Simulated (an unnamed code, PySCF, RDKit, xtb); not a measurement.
**C2H6OSn: a search for the lowest isomer**

Only the formula C2H6OSn is given. Aim: find the structure of lowest free energy at 298.15 K, then its properties.

The funnel: GFN2-xTB relaxations, single points with a density functional, relaxations at PBE0-D3(BJ)/def2-SVP, harmonic vibrations, and a last energy at a higher level. All values are calculated.

6 further runs of the same task are left out: 6 set aside as unsound or not needed.

## Step 1: Candidates

All bonding patterns within simple valence rules are listed by program: one Lewis structure each, at most two rings and one unusual centre or charged pair. O–O, O–halogen and N–halogen bonds and N–N–N chains are not drawn. That gives 86 candidates.

c001 [CH3][SnH2][C]O (triplet); c007 C=[CH][SnH2][OH]; c018 [CH]O[CH2][SnH3]; c020 [OH][SnH]1[CH2][CH2]1; c030 O/C=[CH]/[SnH3]; c063 O[C][CH2][SnH3] (triplet); c066 [CH2]=[SnH][O]C; c074 [CH][C@H](O)[SnH3]; c080 [CH][O][SnH2][CH3]; c092 [CH3][SnH2][CH]=O; c127 O[C@@H]1[CH2][SnH2]1; c133 [CH][O][SnH2][CH3] (triplet); c137 [CH3][SnH2][C]O; c142 C=[CH][SnH-][OH2+]; c144 C[C@@H]1[O][SnH2]1; c157 OC[C][SnH3] (triplet); c160 C[O][Sn][CH3] (triplet); c178 OC[CH2][SnH]; c203 [CH][SnH2][CH2]O; c214 [CH2-]/[O+]=[CH]/[SnH3]; c220 C[C@H](O)[SnH] (triplet); c225 C/C=[O+]\[SnH2-]; c243 [CH3]/[SnH]=[CH]\O; c251 C=[O+][SnH-][CH3]; c259 [CH][C@H](O)[SnH3] (triplet); c260 CO[CH2][SnH] (triplet); c266 OC[C][SnH3]; c269 CO[C][SnH3] (triplet); c277 C[O+]1[CH2][SnH-]1; c284 C[O][Sn][CH3]; c297 [SnH2-][O+]1CC1; c313 C=C[OH+][SnH2-]; c348 [CH]O[CH2][SnH3] (triplet); c351 [CH2+][Sn@H-]([CH3])=[O]; c356 CO[CH]=[SnH2]; c358 C[C][O][SnH3]; c380 [CH][CH2][SnH2][OH] (triplet); c382 [CH2]=[Sn-][OH+]C; c405 [OH2+][Sn-]1[CH2][CH2]1; c411 [CH2]=[Sn]([CH3])[OH]; and 46 more.

Candidates are built by distance geometry, with a force field where one applies, in up to four conformers (letters a to d). 15 starts with atoms placed at random are added, to find patterns that the rules miss.

## Step 2: Search with GFN2-xTB

All 162 starts are relaxed the same way. One of them, c415a (enumerated, embedded by distance geometry and UFF), in full:

Contents of start.xyz:

```xyz
10
c415a
C     -2.141644     0.458034    -0.594088
C     -1.211034     0.251513    -1.742192
O      0.462941    -2.254940    -0.316202
Sn     0.706440    -0.533426    -1.199166
H     -1.637986     1.140875     0.112339
H     -2.278153    -0.531687    -0.123907
H     -3.059014     0.815949    -0.955831
H      1.717588    -0.715055    -2.610637
H      1.464720     0.591157    -0.060160
H     -0.091295    -2.111590     0.515146
```

Started as:

```
$ xtb start.xyz --gfn 2 --opt
```

What it wrote, cut to the lines that bear on the results:

```text
* xtb version 6.7.1
[...]
          :  # basis functions                  28          :
[...]
          :  # electrons                        24          :
[...]
          :  Hamiltonian                  GFN2-xTB          :
[...]
          :  net charge                          0          :
          :  unpaired electrons                  0          :
[...]
   *** convergence criteria satisfied after 19 iterations ***
[...]
   *** GEOMETRY OPTIMIZATION CONVERGED AFTER 48 ITERATIONS ***
[...]
   *** convergence criteria satisfied after 3 iterations ***
[...]
         ::                     SUMMARY                     ::
         :::::::::::::::::::::::::::::::::::::::::::::::::::::
         :: total energy             -13.336553647254 Eh    ::
         :: gradient norm              0.000704637986 Eh/a0 ::
         :: HOMO-LUMO gap              1.351863082330 eV    ::
         ::.................................................::
         :: SCC energy               -13.438806600112 Eh    ::
         :: -> isotropic ES            0.035107612076 Eh    ::
         :: -> anisotropic ES         -0.005703448524 Eh    ::
         :: -> anisotropic XC          0.006030823551 Eh    ::
         :: -> dispersion             -0.005161303081 Eh    ::
         :: repulsion energy           0.102252952858 Eh    ::
         :: add. restraining           0.000000000000 Eh    ::
         :: total charge               0.000000000000 e     ::
         :::::::::::::::::::::::::::::::::::::::::::::::::::::
[...]
        12        2.0000           -0.3765991             -10.2478 (HOMO)
        13                         -0.3269191              -8.8959 (LUMO)
[...]
          | TOTAL ENERGY              -13.336553647254 Eh   |
          | GRADIENT NORM               0.000704637986 Eh/α |
          | HOMO-LUMO GAP               1.351863082330 eV   |
           -------------------------------------------------
[...]
```

## Step 3: What the search left

162 of the 162 relaxations converged; 43 ended on a minimum already found. 119 distinct structures remain, the lowest 22 here:

| label | start | SMILES after | spin | energy (kcal/mol) | note |
| --- | --- | --- | --- | --- | --- |
| c483a | drawn | CC[O][SnH] | singlet | 0.0 |  |
| c653b | drawn | C[CH2][Sn][OH] | singlet | 9.8 |  |
| c653a | drawn | C[CH2][Sn][OH] | singlet | 9.8 |  |
| c623 | random | C[CH2][Sn][OH] | singlet | 11.6 |  |
| c284a | drawn | C[O][Sn][CH3] | singlet | 14.0 |  |
| c284b | drawn | C[O][Sn][CH3] | singlet | 16.9 |  |
| c144a | drawn | [CH3][CH][O].[SnH2] ‡ | singlet | 21.2 | loosely bound |
| c225a | drawn | [CH3][CH][O].[SnH2] ‡ | singlet | 21.6 | loosely bound |
| c972a | drawn | [CH3][CH][O].[SnH2] ‡ | singlet | 23.5 | loosely bound |
| c296 | random and drawn | [CH2][CH2].[OH][SnH] ‡ | singlet | 25.5 | fell apart |
| c178a | drawn | OC[CH2][SnH] | singlet | 26.2 |  |
| c941a | drawn | OC[CH2][SnH] | singlet | 27.0 | bonds changed |
| c020a | drawn | [CH2][CH2].[OH][SnH] ‡ | singlet | 28.1 | fell apart |
| c297a | drawn | [CH2]1[CH2][O]1.[SnH2] ‡ | singlet | 29.2 | loosely bound |
| c914a | drawn | [CH3][CH]1[OH][SnH]1 ‡ | singlet | 32.1 |  |
| c897a | drawn | C[C@H](O)[SnH] | singlet | 32.1 |  |
| c313a | drawn | [CH2][CH][OH].[SnH2] ‡ | singlet | 32.3 | loosely bound |
| c749a | drawn | CO[CH2][SnH] | singlet | 33.7 |  |
| c178b | drawn | OC[CH2][SnH] | singlet | 34.1 |  |
| c459a | drawn | [CH3][O]1[CH2][SnH]1 ‡ | singlet | 34.2 | bonds changed |
| c313b | drawn | [CH2][CH][OH].[SnH2] ‡ | singlet | 34.6 | loosely bound |
| c277a | drawn | CO[CH2][SnH] | singlet | 35.0 | bonds changed |

‡ marks the bonded skeleton alone, with all bonds drawn single: no Lewis structure was assigned that passes a check against the bond lengths.

GFN2-xTB has no spin polarisation, so it can't rank spin states and is rough for open shells.

## Step 4: Single points on the low minima

A choice of the minima (the low ones first, few conformers of a pattern, up to a cap) and the lowest that fell apart get a single point at r2SCAN-D4/def2-SVP on the tight-binding geometry, and one at HF/STO-3G for comparison. The lowest singlets are also tried as triplets at the same geometry (label ending in t). The first, c483a:

Contents of input.yaml:

```yaml
crystal:
  periodic: [false, false, false]
  atoms:
    - {symbol: C, position_ang: [0.509807, 0.517006, 2.238128]}
    - {symbol: C, position_ang: [-0.611011, 0.172292, 1.272096]}
    - {symbol: O, position_ang: [-0.229632, -0.774740, 0.311917]}
    - {symbol: Sn, position_ang: [1.194750, -1.963227, -0.421778]}
    - {symbol: H, position_ang: [0.834460, -0.385744, 2.751731]}
    - {symbol: H, position_ang: [0.171519, 1.251061, 2.964185]}
    - {symbol: H, position_ang: [1.357146, 0.913282, 1.682180]}
    - {symbol: H, position_ang: [-1.468905, -0.230826, 1.824833]}
    - {symbol: H, position_ang: [-0.940457, 1.076545, 0.744995]}
    - {symbol: H, position_ang: [2.703955, -1.641890, 0.720908]}
basis:
  gaussian:
    orbitals: def2-SVP
hamiltonian:
  xc: r2scan
  dispersion: d4
scf:
  lower_state_search: "off"
```

Started as:

```
$ dft run input.yaml --threads 2 --pin off --max-ram 4350MiB --events-out events.jsonl --progress --plain --runs-dir runs
```

What it wrote, cut to the lines that bear on the results:

```text
Warning: RAYON_NUM_THREADS=2 ignored (pool sized by the plan → 2); use --threads N
Functional definition: r2SCAN
  name "r2SCAN"
[...]
1098 factors; their error is unknown
[...]
mean field -10046.39918835 eV, -369.1983604778 hartree, gradient 3.1e-6 eV, S^2 0.000000; 0 other end points of the search recorded, 0 dependent functions left out
reference -10046.39919926 eV, -369.1983608788 hartree; 24, 24 occupied and 74, 74 virtual orbitals, 1098 factors
Total energy: -10046.44865783 eV, -369.2001784477 hartree
Checks for a lower state left out: stability, starts, cluster_reference, orbital_swaps, neighbouring_geometries, increment
```

Wall time 1.7 s (2 threads of Arm Neoverse V1, shared host).

Relative energies in kcal/mol, each column from its lowest structure that stays in one piece:

| label | SMILES | spin | GFN2-xTB | HF/STO-3G | r2SCAN-D4/def2-SVP |
| --- | --- | --- | --- | --- | --- |
| c653a | C[CH2][Sn][OH] | singlet | 9.8 | 1.2 | 0.0 |
| c653b | C[CH2][Sn][OH] | singlet | 9.8 | 1.4 | 1.3 |
| c284a | C[O][Sn][CH3] | singlet | 14.0 | 0.0 | 8.3 |
| c284b | C[O][Sn][CH3] | singlet | 16.9 | 0.4 | 9.5 |
| c483a | CC[O][SnH] | singlet | 0.0 | 19.5 | 12.5 |
| c296 | [CH2][CH2].[OH][SnH] ‡ | singlet | 25.5 | 66.9 | 26.2 |
| c972a | [CH3][CH][O].[SnH2] ‡ | singlet | 23.5 | 45.4 | 28.0 |
| c144a | [CH3][CH][O].[SnH2] ‡ | singlet | 21.2 | 49.5 | 28.1 |
| c225a | [CH3][CH][O].[SnH2] ‡ | singlet | 21.6 | 48.1 | 28.3 |
| c653at | C[CH2][Sn][OH] | triplet | – | – | 48.7 |
| c284at | C[O][Sn][CH3] | triplet | – | – | 59.8 |

‡ marks the bonded skeleton alone, with all bonds drawn single: no Lewis structure was assigned that passes a check against the bond lengths.

Measured from c653a, GFN2-xTB misplaces c483a by 22 kcal/mol against r2SCAN-D4/def2-SVP, so minima dropped on its energies alone could hide the lowest isomer.

## Step 5: A second chance for lost patterns

Some ordinary bonding patterns rearranged or fell apart under GFN2-xTB. Their starts are relaxed at r2SCAN-D4/def2-SVP instead (label ending in r). The first, c020ar:

Contents of input.yaml:

```yaml
crystal:
  periodic: [false, false, false]
  atoms:
    - symbol: C
      position_ang: [1.402005, -0.181378, 1.178245]
    - symbol: C
      position_ang: [0.351726, -0.825307, 0.432403]
    - symbol: O
      position_ang: [-1.067896, 0.266186, 3.373262]
    - symbol: Sn
      position_ang: [-0.483280, 0.826262, 1.566567]
    - symbol: H
      position_ang: [-1.138283, -0.717285, 3.342695]
    - symbol: H
      position_ang: [-0.034077, 2.512712, 1.376978]
    - symbol: H
      position_ang: [2.161088, 0.382916, 0.585453]
    - symbol: H
      position_ang: [1.802021, -0.818592, 2.034065]
    - symbol: H
      position_ang: [0.029390, -1.845494, 0.777631]
    - symbol: H
      position_ang: [0.385367, -0.647065, -0.707714]
basis:
  gaussian:
    orbitals: def2-SVP
hamiltonian:
  xc: {name: r2SCAN}
  dispersion: d4
scf:
  lower_state_search: off
relax:
  f_tol: 0.01
```

Started as:

```
$ dft run input.yaml --threads 2 --pin off --max-ram 4350MiB --events-out events.jsonl --progress --plain --runs-dir runs
```

What it wrote, cut to the lines that bear on the results:

```text
Warning: RAYON_NUM_THREADS=2 ignored (pool sized by the plan → 2); use --threads N
[...]
Functional definition: r2SCAN
  name "r2SCAN"
[...]
1098 factors; their error is unknown
[...]
mean field -10044.52766954 eV, -369.1295834303 hartree, gradient 7.2e-6 eV, S^2 0.000000; 0 other end points of the search recorded, 0 dependent functions left out
[...]
reference -10044.52768064 eV, -369.1295838380 hartree; 24, 24 occupied and 74, 74 virtual orbitals, 1098 factors
[...]
Atom 6 at     2.147296     0.516543     0.439127 Å, force    -0.001538     0.000661     0.000642 eV/Å
Atom 7 at     1.739950    -0.336404     2.051574 Å, force     0.002189    -0.002813    -0.000468 eV/Å
Atom 8 at     0.014319    -1.703373     0.915387 Å, force    -0.002304     0.000191    -0.001104 eV/Å
Atom 9 at     0.366709    -0.842842    -0.703924 Å, force     0.003870    -0.001950    -0.000464 eV/Å
Dipole moment:    -0.013921    -0.268616    -0.396218 e Å
Checks for a lower state left out: stability, starts, cluster_reference, orbital_swaps, neighbouring_geometries, increment
```

Run time: 36 s. Hardware: 2 threads of Arm Neoverse V1, shared host.

Energies at r2SCAN-D4/def2-SVP after that relaxation, from the lowest structure of the screen (which was not relaxed at this level):

| label | SMILES | spin | energy (kcal/mol) |
| --- | --- | --- | --- |
| c020ar | [CH2][CH2].[OH][SnH] ‡ | singlet | 21.0 |
| c528ar | [CH3][Sn@@H]1[CH2][O]1 | singlet | 40.8 |

‡ marks the bonded skeleton alone, with all bonds drawn single: no Lewis structure was assigned that passes a check against the bond lengths.

## Step 6: Refinement at PBE0-D3(BJ)/def2-SVP

5 candidates are relaxed at PBE0-D3(BJ)/def2-SVP (chosen among the lowest in one piece). The first, c653a:

Contents of input.yaml:

```yaml
crystal:
  periodic: [false, false, false]
  atoms:
    - {symbol: C, position_ang: [2.068143, 1.272890, -0.432554]}
    - {symbol: C, position_ang: [0.795633, 2.106961, -0.283318]}
    - {symbol: O, position_ang: [-0.470488, -0.916461, -0.216665]}
    - {symbol: Sn, position_ang: [-1.200680, 0.966812, -0.110213]}
    - {symbol: H, position_ang: [2.202852, 0.616454, 0.426188]}
    - {symbol: H, position_ang: [2.023737, 0.657822, -1.330448]}
    - {symbol: H, position_ang: [2.950425, 1.909541, -0.507517]}
    - {symbol: H, position_ang: [0.902823, 2.749940, 0.601095]}
    - {symbol: H, position_ang: [0.727763, 2.794108, -1.137793]}
    - {symbol: H, position_ang: [0.458550, -1.120155, -0.308817]}
basis:
  gaussian:
    orbitals: def2-SVP
scf:
  lower_state_search: "off"
hamiltonian:
  xc: {name: PBE0}
  dispersion: d3bj
relax:
  f_tol: 0.003
```

Started as:

```
$ dft run input.yaml --threads 2 --pin off --max-ram 4350MiB --events-out events.jsonl --progress --plain --runs-dir runs
```

What it wrote, cut to the lines that bear on the results:

```text
Warning: RAYON_NUM_THREADS=2 ignored (pool sized by the plan → 2); use --threads N
[...]
Functional definition: PBE0
  name "PBE0"
[...]
1173 factors; integrals over basis functions are off by at most 2.7e-4 eV
[...]
mean field -10042.50940733 eV, -369.0554136619 hartree, gradient 1.1e-6 eV, S^2 0.000000; 0 other end points of the search recorded, 0 dependent functions left out
[...]
Atom 6 at     2.944039     1.809128    -0.511101 Å, force    -0.000532    -0.000327     0.000227 eV/Å
Atom 7 at     0.846118     2.734867     0.608127 Å, force     0.000316    -0.000027    -0.000140 eV/Å
Atom 8 at     0.667336     2.770682    -1.138646 Å, force    -0.000266    -0.000711     0.000063 eV/Å
Atom 9 at     0.598957    -0.843949    -0.329909 Å, force    -0.000109     0.000220     0.000535 eV/Å
Dipole moment:     0.196178     0.365345    -0.011729 e Å
Checks for a lower state left out: stability, starts, cluster_reference, orbital_swaps, neighbouring_geometries, increment
```

It took 16 s on 2 threads of Arm Neoverse V1, shared host.

Energy change by step (eV): 0.0000, -0.0782, -0.0992, -0.1011, -0.1030, -0.1046, -0.1046.

After the run. Bond lengths: C1–C2 1.520 Å, C2–Sn4 2.230 Å, O3–Sn4 2.003 Å, C1–H5 1.103 Å, C1–H6 1.103 Å, C1–H7 1.103 Å, C2–H8 1.106 Å, C2–H9 1.106 Å, O3–H10 0.966 Å. Some angles: C1–C2–Sn4 116.0°, C2–Sn4–O3 95.6°, C1–C2–H8 111.3°, C1–C2–H9 111.3°, Sn4–C2–H8 106.2°, Sn4–C2–H9 106.2°, C2–C1–H5 111.9°, C2–C1–H6 111.9°, C2–C1–H7 112.7°, Sn4–O3–H10 113.8°.

## Step 7: The relaxed candidates

| label | spin | r2SCAN-D4/def2-SVP (kcal/mol) | PBE0-D3(BJ)/def2-SVP, relaxed (kcal/mol) | time |
| --- | --- | --- | --- | --- |
| c653a | singlet | 0.0 | 0.0 | 16 s |
| c653b | singlet | 1.3 | 1.1 | 42 s |
| c284b | singlet | 9.5 | 8.3 | 73 s |
| c284a | singlet | 8.3 | 8.6 | 37 s |
| c483a | singlet | 12.5 | 11.7 | 18 s |

c653a: Bond lengths: C1–C2 1.520 Å, C2–Sn4 2.230 Å, O3–Sn4 2.003 Å, C1–H5 1.103 Å, C1–H6 1.103 Å, C1–H7 1.103 Å, C2–H8 1.106 Å, C2–H9 1.106 Å, O3–H10 0.966 Å. Some angles: C1–C2–Sn4 116.0°, C2–Sn4–O3 95.6°, C1–C2–H8 111.3°, C1–C2–H9 111.3°, Sn4–C2–H8 106.2°, Sn4–C2–H9 106.2°, C2–C1–H5 111.9°, C2–C1–H6 111.9°, C2–C1–H7 112.7°, Sn4–O3–H10 113.8°.

c653b: Bond lengths: C1–C2 1.522 Å, C2–Sn4 2.224 Å, O3–Sn4 2.005 Å, C1–H5 1.103 Å, C1–H6 1.103 Å, C1–H7 1.103 Å, C2–H8 1.106 Å, C2–H9 1.106 Å, O3–H10 0.965 Å. Some angles: C1–C2–Sn4 115.8°, C2–Sn4–O3 93.7°, C1–C2–H8 111.2°, C1–C2–H9 111.2°, Sn4–C2–H8 106.1°, Sn4–C2–H9 106.1°, C2–C1–H5 111.9°, C2–C1–H6 112.6°, C2–C1–H7 111.9°, Sn4–O3–H10 113.3°.

c284b: Bond lengths: C1–O3 1.391 Å, C2–Sn4 2.191 Å, O3–Sn4 2.009 Å, C1–H5 1.110 Å, C1–H6 1.107 Å, C1–H7 1.107 Å, C2–H8 1.100 Å, C2–H9 1.103 Å, C2–H10 1.103 Å. Some angles: C1–O3–Sn4 125.1°, C2–Sn4–O3 90.9°, O3–C1–H5 114.0°, O3–C1–H6 110.8°, O3–C1–H7 110.8°, Sn4–C2–H8 108.2°, Sn4–C2–H9 110.9°, Sn4–C2–H10 110.9°, H5–C1–H6 107.1°, H5–C1–H7 107.1°.

c284a: Bond lengths: C1–O3 1.389 Å, C2–Sn4 2.212 Å, O3–Sn4 2.003 Å, C1–H5 1.107 Å, C1–H6 1.107 Å, C1–H7 1.107 Å, C2–H8 1.103 Å, C2–H9 1.103 Å, C2–H10 1.101 Å. Some angles: C1–O3–Sn4 130.7°, C2–Sn4–O3 97.1°, O3–C1–H5 110.6°, O3–C1–H6 110.6°, O3–C1–H7 114.0°, Sn4–C2–H8 111.0°, Sn4–C2–H9 111.0°, Sn4–C2–H10 110.2°, H5–C1–H6 106.8°, H5–C1–H7 107.3°.

## Step 8: Are they minima? Harmonic frequencies

The lowest few in one piece go on as finalists (c284a, c483a drop out). Harmonic vibrations at PBE0-D3(BJ)/def2-SVP test each finalist and give the zero-point energy and the thermal terms. The first, c653a:

Contents of input.yaml:

```yaml
crystal:
  periodic: [false, false, false]
  atoms:
    - {symbol: C, position_ang: [2.018046, 1.215018, -0.425875]}
    - {symbol: C, position_ang: [0.777623, 2.081140, -0.281145]}
    - {symbol: O, position_ang: [-0.361430, -0.842944, -0.230618]}
    - {symbol: Sn, position_ang: [-1.159378, 0.990089, -0.105575]}
    - {symbol: H, position_ang: [2.155313, 0.545702, 0.440371]}
    - {symbol: H, position_ang: [1.972134, 0.578178, -1.325672]}
    - {symbol: H, position_ang: [2.944039, 1.809128, -0.511101]}
    - {symbol: H, position_ang: [0.846118, 2.734867, 0.608127]}
    - {symbol: H, position_ang: [0.667336, 2.770682, -1.138646]}
    - {symbol: H, position_ang: [0.598957, -0.843949, -0.329909]}
basis:
  gaussian: {orbitals: def2-SVP}
hamiltonian: {xc: {name: PBE0}, dispersion: d3bj}
scf: {lower_state_search: off}
phonons: {}
```

Started as:

```
$ dft run input.yaml --threads 2 --pin off --max-ram 4350MiB --events-out events.jsonl --progress --plain --runs-dir runs
```

What it wrote, cut to the lines that bear on the results:

```text
Warning: RAYON_NUM_THREADS=2 ignored (pool sized by the plan → 2); use --threads N
Functional definition: PBE0
  name "PBE0"
[...]
1173 factors; integrals over basis functions are off by at most 2.8e-4 eV
[...]
mean field -10042.60910984 eV, -369.0590776615 hartree, gradient 1.7e-6 eV, S^2 0.000000; 0 other end points of the search recorded, 0 dependent functions left out
[...]
Atom 9 at     0.598957    -0.843949    -0.329909 Å, force    -0.000506    -0.000360     0.000545 eV/Å
Dipole moment:     0.196181     0.365351    -0.011730 e Å
Vibrations: 80.16 170.97 205.35 262.56 445.03 451.51 569.35 603.30 769.53 904.78 946.04 1056.83 1184.43 1235.64 1386.14 1424.55 1471.97 1479.21 3030.07 3038.92 3088.32 3109.20 3121.18 3867.62 cm⁻¹, zero-point energy 2.101696 eV
Checks for a lower state left out: stability, starts, cluster_reference, orbital_swaps, neighbouring_geometries, increment
```

Run time: 2 min. Hardware: 2 threads of Arm Neoverse V1, shared host.

## Step 9: Thermal terms of the finalists

At 298.15 K and 1 atm, ideal gas, rigid rotor and harmonic oscillator:

| label | SMILES | spin | point group | lowest mode (cm⁻¹) | zero-point (kcal/mol) | G − E (kcal/mol) |
| --- | --- | --- | --- | --- | --- | --- |
| c653a | C[CH2][Sn][OH] | singlet | Cs | 80 | 48.5 | 28.9 |
| c653b | C[CH2][Sn][OH] | singlet | Cs | 40 | 48.3 | 28.1 |
| c284b | C[O][Sn][CH3] | singlet | Cs | 61 | 47.7 | 27.4 |

## Step 10: Last filter: a higher level

Single points at CCSD(T)/def2-SVP + MP2/def2-TZVPP - MP2/def2-SVP on the refined geometries decide the order.

c653a, CCSD(T)/def2-SVP:

input.yaml, as its differences from that of step 8:

```diff
@@ -15,4 +15,2 @@
   gaussian: {orbitals: def2-SVP}
-hamiltonian: {xc: {name: PBE0}, dispersion: d3bj}
-scf: {lower_state_search: off}
-phonons: {}
+correlation: {method: ccsd_t, frozen_orbitals: {H: 0, O: 1, Sn: 4, C: 1}}
```

Started as:

```
$ dft run input.yaml --threads 2 --pin off --max-ram 4350MiB --events-out events.jsonl --progress --plain --runs-dir runs
```

What it wrote, cut to the lines that bear on the results:

```text
Warning: RAYON_NUM_THREADS=2 ignored (pool sized by the plan → 2); use --threads N
Functional definition: HF
  name "HF"
[...]
1079 factors; integrals over basis functions are off by at most 1.3e-3 eV
[...]
mean field -9995.27681592 eV, -367.3196479430 hartree, gradient 6.2e-6 eV, S^2 0.000000; 0 other end points of the search recorded, 0 dependent functions left out
7 core orbitals not correlated: weight in the atoms' cores, before any rotation towards them, 1.000 or more for the frozen orbitals, at most 0.000 for the correlated occupied ones
reference -9995.27681592 eV, -367.3196479430 hartree; 17, 17 occupied and 74, 74 virtual orbitals, 1079 factors
second order -15.77267439 eV of doubles, -0.00000000 eV of singles
cycle   1  -16.34945819 eV  change   -5.8e-1 eV  update   1.1e-1
[...]
cycle  10  -16.94890791 eV  change    8.6e-6 eV  update   2.5e-5
perturbative correction -0.50592930 eV, -0.0185925588 hartree
Total energy: -10012.73165313 eV, -367.9611013791 hartree
```

Run time: 11 s. Hardware: 2 threads of Arm Neoverse V1, shared host.

[end of part 1 of 2]
